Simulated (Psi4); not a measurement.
# PBE/6-31G(d) (spherical functions) run of CH7GaSi (SMILES [CH3][GaH][SiH3])

Aim: the vertical singlet–triplet gap of CH7GaSi at PBE/6-31G* (spherical functions), from 2 runs. 

The results are computed with Psi4 1.11.

## Step 1: The system as given

CH7GaSi: 10 atoms, total charge 0, spin state singlet. SMILES: `[CH3][GaH][SiH3]`. The shape is that of a PBE0-D4/def2-TZVP optimisation.

Bond lengths: C1–Ga2 1.971 Å, Ga2–Si3 2.419 Å, C1–H4 1.090 Å, C1–H5 1.094 Å, C1–H6 1.093 Å, Ga2–H7 1.578 Å, Si3–H8 1.492 Å, Si3–H9 1.489 Å, Si3–H10 1.492 Å. Some angles: C1–Ga2–Si3 120.8°, C1–Ga2–H7 118.1°, Si3–Ga2–H7 121.0°, Ga2–C1–H4 113.1°, Ga2–C1–H5 109.2°, Ga2–C1–H6 110.1°, Ga2–Si3–H8 110.2°, Ga2–Si3–H9 114.2°, Ga2–Si3–H10 110.2°, H4–C1–H5 108.5°.

## Step 2: Energy and forces at PBE/6-31G(d) (spherical functions)

Input file ch7gasi.json:

```json
{
  "schema_name": "qcschema_input",
  "schema_version": 1,
  "molecule": {
    "schema_name": "qcschema_molecule",
    "schema_version": 2,
    "symbols": ["C", "Ga", "Si", "H", "H", "H", "H", "H", "H", "H"],
    "geometry": [-2.12272936, 2.63446719, -1.17011842, 1.06108122, 1.24589643, 0.17631145, 1.48664754, -3.22254996, 1.04067218, -3.63639998, 1.24079417, -1.26687239, -1.78957064, 3.37391702, -3.07269468, -2.74803973, 4.22637248, -0.01077144, 3.32516209, 3.12674085, 0.65384524, 1.00344457, -4.71713435, -1.30164335, 4.01566801, -3.97012562, 2.02144004, -0.43784954, -4.03475425, 2.93531159],
    "molecular_charge": 0,
    "molecular_multiplicity": 1,
    "fix_symmetry": "c1",
    "fix_com": true,
    "fix_orientation": true
  },
  "driver": "gradient",
  "model": {
    "method": "pbe",
    "basis": "6-31G*"
  },
  "keywords": {
    "puream": true,
    "e_convergence": 1e-09,
    "d_convergence": 1e-08,
    "scf_type": "pk",
    "dft_radial_points": 99,
    "dft_spherical_points": 590,
    "scf_properties": ["WIBERG_LOWDIN_INDICES", "QUADRUPOLE", "MULLIKEN_CHARGES"]
  }
}
```

Launch:

```console
$ psi4 --qcschema ch7gasi.json -n 1 --memory 2200MB
```

stdout:

```text
[...]
  Running in c1 symmetry.
[...]
  Nuclear repulsion =  238.583028647494871
[...]
  Multiplicity = 1
[...]
  Nalpha       = 29
  Nbeta        = 29
[...]
    Number of basis functions: 78
[...]
   @RKS iter   1: -2253.55430728416195   -1.26411e+00   3.99297e-02 ADIIS/DIIS
[...]
   @RKS iter  13: -2255.83044134959255   -8.18545e-12   6.61513e-09 DIIS
[...]
    Orbital Energies [Eh]
    ---------------------
    Doubly Occupied:
       1A   -370.925735     2A    -65.385501     3A    -45.356235
       4A    -40.204412     5A    -40.200505     6A    -40.199939
       7A     -9.874032     8A     -5.285001     9A     -5.036967
      10A     -3.617309    11A     -3.605785    12A     -3.604207
      13A     -3.447472    14A     -3.447273    15A     -3.446982
      16A     -0.731441    17A     -0.726277    18A     -0.725296
      19A     -0.722970    20A     -0.719593    21A     -0.613024
      22A     -0.478672    23A     -0.377760    24A     -0.352462
      25A     -0.351481    26A     -0.303608    27A     -0.302986
      28A     -0.249024    29A     -0.226341
[...]
  @RKS Final Energy: -2255.83044134959255
   => Energetics <=
    Nuclear Repulsion Energy =            238.5830286474948707
    One-Electron Energy =               -3615.1556486871986635
    Two-Electron Energy =                1224.1400701265715725
    DFT Exchange-Correlation Energy =    -103.3978914364600570
    Empirical Dispersion Energy =           0.0000000000000000
    VV10 Nonlocal Energy =                  0.0000000000000000
    Total Energy =                      -2255.8304413495925473
[...]
 Multipole Moments:
 ------------------------------------------------------------------------------------
     Multipole            Electronic (a.u.)      Nuclear  (a.u.)        Total (a.u.)
 ------------------------------------------------------------------------------------
 L = 1.  Multiply by 2.5417464519 to convert [e a0] to [Debye]
 Dipole X            :        -40.9894280           40.7026220           -0.2868060
 Dipole Y            :         -8.3060361            8.5597033            0.2536672
 Dipole Z            :        -13.1175434           12.9729700           -0.1445735
 Magnitude           :                                                    0.4092753
 L = 2.  Multiply by 1.3450342976 to convert [e a0^2] to [Debye ang]
 Quadrupole XX       :       -175.7781566          145.2388623          -30.5392943
 Quadrupole XY       :         89.7917773          -90.3194724           -0.5276950
[...]
  Mulliken Charges: (a.u.)
   Center  Symbol    Alpha    Beta     Spin     Total
       1     C     3.29770  3.29770  0.00000 -0.59540
       2    GA    15.52583 15.52583  0.00000 -0.05166
       3    SI     6.94501  6.94501  0.00000  0.10998
       4     H     0.40609  0.40609  0.00000  0.18783
       5     H     0.40493  0.40493  0.00000  0.19014
       6     H     0.40421  0.40421  0.00000  0.19158
       7     H     0.47125  0.47125  0.00000  0.05749
       8     H     0.51499  0.51499  0.00000 -0.02999
       9     H     0.51508  0.51508  0.00000 -0.03015
      10     H     0.51491  0.51491  0.00000 -0.02981
[...]
  -Total Gradient:
     Atom            X                  Y                   Z
    ------   -----------------  -----------------  -----------------
       1       -0.001959839190     0.001061939384    -0.001034853150
       2        0.001300004565     0.002163091401     0.000058795530
       3       -0.000610885614    -0.004099326000     0.000483903061
       4        0.004907177761     0.004971511004     0.000200457527
       5       -0.001620390616    -0.002385481244     0.006381959848
       6        0.001662355220    -0.005331456433    -0.004219667977
       7       -0.003514766612    -0.002821052461    -0.000749996782
       8        0.000874381227     0.002846349506     0.003709305012
       9       -0.004234768453     0.001835265202    -0.001738222219
      10        0.003199446631     0.001750759609    -0.003089450130
[...]
```

Wall time 36 s (1 thread of AMD EPYC 7R43 (Zen 3), shared host); peak memory 1.2 GiB.

## Step 3: The triplet: the energy at UPBE/6-31G(d) (spherical functions)

Input file calc.in:

```
memory 2200 MB

molecule {
  0 3
  C     -1.123300     1.394100    -0.619200
  Ga     0.561500     0.659300     0.093300
  Si     0.786700    -1.705300     0.550700
  H     -1.924300     0.656600    -0.670400
  H     -0.947000     1.785400    -1.626000
  H     -1.454200     2.236500    -0.005700
  H      1.759600     1.654600     0.346000
  H      0.531000    -2.496200    -0.688800
  H      2.125000    -2.100900     1.069700
  H     -0.231700    -2.135100     1.553300
  symmetry c1
}

set basis 6-31G*
set reference uks
set puream true
set e_convergence 1e-09
set d_convergence 1e-08
set scf_type pk
set dft_radial_points 99
set dft_spherical_points 590
set maxiter 100

E, wfn = energy("pbe", return_wfn=True)
oeprop(wfn, "DIPOLE", "MAYER_INDICES", "QUADRUPOLE")
```

Launch:

```console
$ psi4 calc.in calc.out -n 1
```

calc.out:

```text
[...]
  Running in c1 symmetry.
[...]
  Nuclear repulsion =  238.583028564977326
[...]
  Multiplicity = 3
[...]
  Nalpha       = 30
  Nbeta        = 28
[...]
    Number of basis functions: 78
[...]
   @UKS iter   1: -2253.00648472439343   -7.16291e-01   4.06478e-02 ADIIS/DIIS
[...]
   @UKS iter  18: -2255.70105946168997   -4.09273e-12   7.13618e-09 DIIS
[...]
   @S^2 Observed:                2.002271816E+00
[...]
    Orbital Energies [Eh]
    ---------------------
    Alpha Occupied:
       1A   -370.918895     2A    -65.446582     3A    -45.349743
       4A    -40.196213     5A    -40.195484     6A    -40.194073
       7A     -9.892743     8A     -5.278823     9A     -5.093889
      10A     -3.606805    11A     -3.602334    12A     -3.599667
      13A     -3.508841    14A     -3.502762    15A     -3.502311
      16A     -0.725443    17A     -0.724060    18A     -0.720197
      19A     -0.718200    20A     -0.713893    21A     -0.624893
      22A     -0.520841    23A     -0.393462    24A     -0.365061
      25A     -0.359410    26A     -0.336930    27A     -0.333856
      28A     -0.269986    29A     -0.260478    30A     -0.105979
    Alpha Virtual:
[...]
  @UKS Final Energy: -2255.70105946168997
   => Energetics <=
    Nuclear Repulsion Energy =            238.5830285649773259
    One-Electron Energy =               -3614.3548039544280073
    Two-Electron Energy =                1223.4144375735695576
    DFT Exchange-Correlation Energy =    -103.3437216458089267
    Empirical Dispersion Energy =           0.0000000000000000
    VV10 Nonlocal Energy =                  0.0000000000000000
    Total Energy =                      -2255.7010594616899652
[...]
 Multipole Moments:
 ------------------------------------------------------------------------------------
     Multipole            Electronic (a.u.)      Nuclear  (a.u.)        Total (a.u.)
 ------------------------------------------------------------------------------------
 L = 1.  Multiply by 2.5417464519 to convert [e a0] to [Debye]
 Dipole X            :          3.3960249           -3.8062860           -0.4102611
 Dipole Y            :          4.2336021           -4.7304904           -0.4968883
 Dipole Z            :          0.5465061           -0.6240616           -0.0775555
 Magnitude           :                                                    0.6490201
 L = 2.  Multiply by 1.3450342976 to convert [e a0^2] to [Debye ang]
 Quadrupole XX       :       -146.4545692          116.9247999          -29.5297693
 Quadrupole XY       :         94.2277237          -96.0159686           -1.7882448
[...]
```

It took 58 s on 1 thread of AMD EPYC 7R43 (Zen 3), shared host; peak memory 1.2 GiB.

## Step 4: Results

At PBE/6-31G* (spherical functions):

| quantity | value |
| --- | --- |
| singlet: total energy | -2255.83044 Eh |
| singlet: dipole moment | 1.04 D |
| singlet: HOMO energy | -6.16 eV |
| singlet: LUMO energy | -2.42 eV |
| singlet: HOMO–LUMO gap | 3.73 eV |
| singlet: largest force on an atom | 0.360 eV/Å |
| triplet: total energy | -2255.70106 Eh |
| triplet: dipole moment | 1.65 D |
| triplet: HOMO energy (highest over α and β) | -2.88 eV |
| triplet: ⟨S²⟩ | 2.002 |
| vertical energy of the triplet above the singlet | 3.521 eV |

At this shape the triplet lies 3.52 eV (81 kcal/mol) above the singlet. The largest force (singlet) is 0.36 eV/Å: the shape isn't a stationary point for this species at this level.
